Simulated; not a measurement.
**NbRu3C: what a guessed cell relaxes into**

Aim: relax a trial structure of NbRu3C and see where it ends.

Program: an electronic-structure code. Level of theory: DFT PBE, scalar-relativistic, plane waves, PAW. These are calculated values, not measurements.

### Step 1. The starting structure

Symmetry: P6/mmm, No. 191, hexagonal system. The conventional cell has a = 4.053 Å, b = 4.053 Å, c = 5.929 Å, α = 90.00°, β = 90.00°, γ = 120.00°. Around Nb (site symmetry 6/mmm) lie 6 Ru at 2.03 Å. Ru (site symmetry mmm) is surrounded by 2 Nb at 2.03 Å and 4 Ru at 2.03 Å. C (site symmetry 6/mmm) is surrounded by 2 Nb at 2.96 Å.

As a file:

```
Nb Ru C
1.0
     4.05317    0.00000    0.00000
    -2.02658    3.51015    0.00000
     0.00000    0.00000    5.92943
Nb Ru C
1 3 1
Direct
  0.00000 0.00000 0.50000
  0.50000 0.00000 0.50000
  0.00000 0.50000 0.50000
  0.50000 0.50000 0.50000
  0.00000 0.00000 0.00000
```

The cell is invented: random cell by space group and Wyckoff sites (P6/mmm, No. 191). Lengths come from tabulated atomic sizes and are only a guess.

### Step 2. A first look at the guess

input.yaml reads:

```yaml
crystal:
  lattice:
    - [4.05316654, 0.0, 0.0]
    - [-2.02658327, 3.51014519, 0.0]
    - [0.0, 0.0, 5.92943354]
  atoms:
    - { symbol: Nb, position: [0.0, 0.0, 0.5] }
    - { symbol: Ru, position: [0.5, 0.0, 0.5] }
    - { symbol: Ru, position: [0.0, 0.5, 0.5] }
    - { symbol: Ru, position: [0.5, 0.5, 0.5] }
    - { symbol: C, position: [0.0, 0.0, 0.0] }
basis:
  ecutwfc: 420
kpoints:
  mp_grid: { grid: [6, 6, 4] }
hamiltonian:
  xc: pbe
scf:
  occupations: { method: gaussian, width: 0.1 }
  lower_state_search: "off"
output:
  forces: true
  stress: true
  eigenvalues: true
```

On the command line:

```bash
$ dft run input.yaml --threads 1 --pin off --max-ram 2560MiB --backend cpu --events-out ev --progress --plain --runs-dir out
```

The program printed, shortened:

```text
[...]
SCF converged after 10 iterations
Free energy (F): -22395.783524 eV
[...]
E sigma→0 (E₀):  -22395.766913 eV
Entropy (-TS):   -0.033223 eV (-6.645 meV/atom)
Fermi energy:    14.820734 eV
[...]
--- Forces (eV/Å), atoms counted from 1 ---
  atom   1  Nb    -0.00000000    -0.00000000     0.00000000
  atom   2  Ru    -0.00000000     0.00000000     0.00000000
  atom   3  Ru     0.00000000     0.00000000     0.00000000
  atom   4  Ru     0.00000000     0.00000000     0.00000000
  atom   5  C      0.00000000    -0.00000000     0.00000000
[...]
--- Stress (GPa, compression-positive) ---
      298.749314       0.000000       0.000000
        0.000000     298.749314       0.000000
        0.000000       0.000000     -17.378412
  P = ⅓ Tr σ = 193.3734 GPa (1933.734 kbar)
--- Band table (eV; the first three rows and the last of 21) ---
[...]
```

Wall time 7.6 s (1 thread of Intel Xeon at 2.70GHz, shared host); peak memory 0.4 GiB.

The probe gives pressure 193.4 GPa, largest force 0.00 eV/Å, gap on this mesh none (metal). A guess like this is first relaxed loosely on the coarse mesh.

(Part 1 of 3 ends here.)
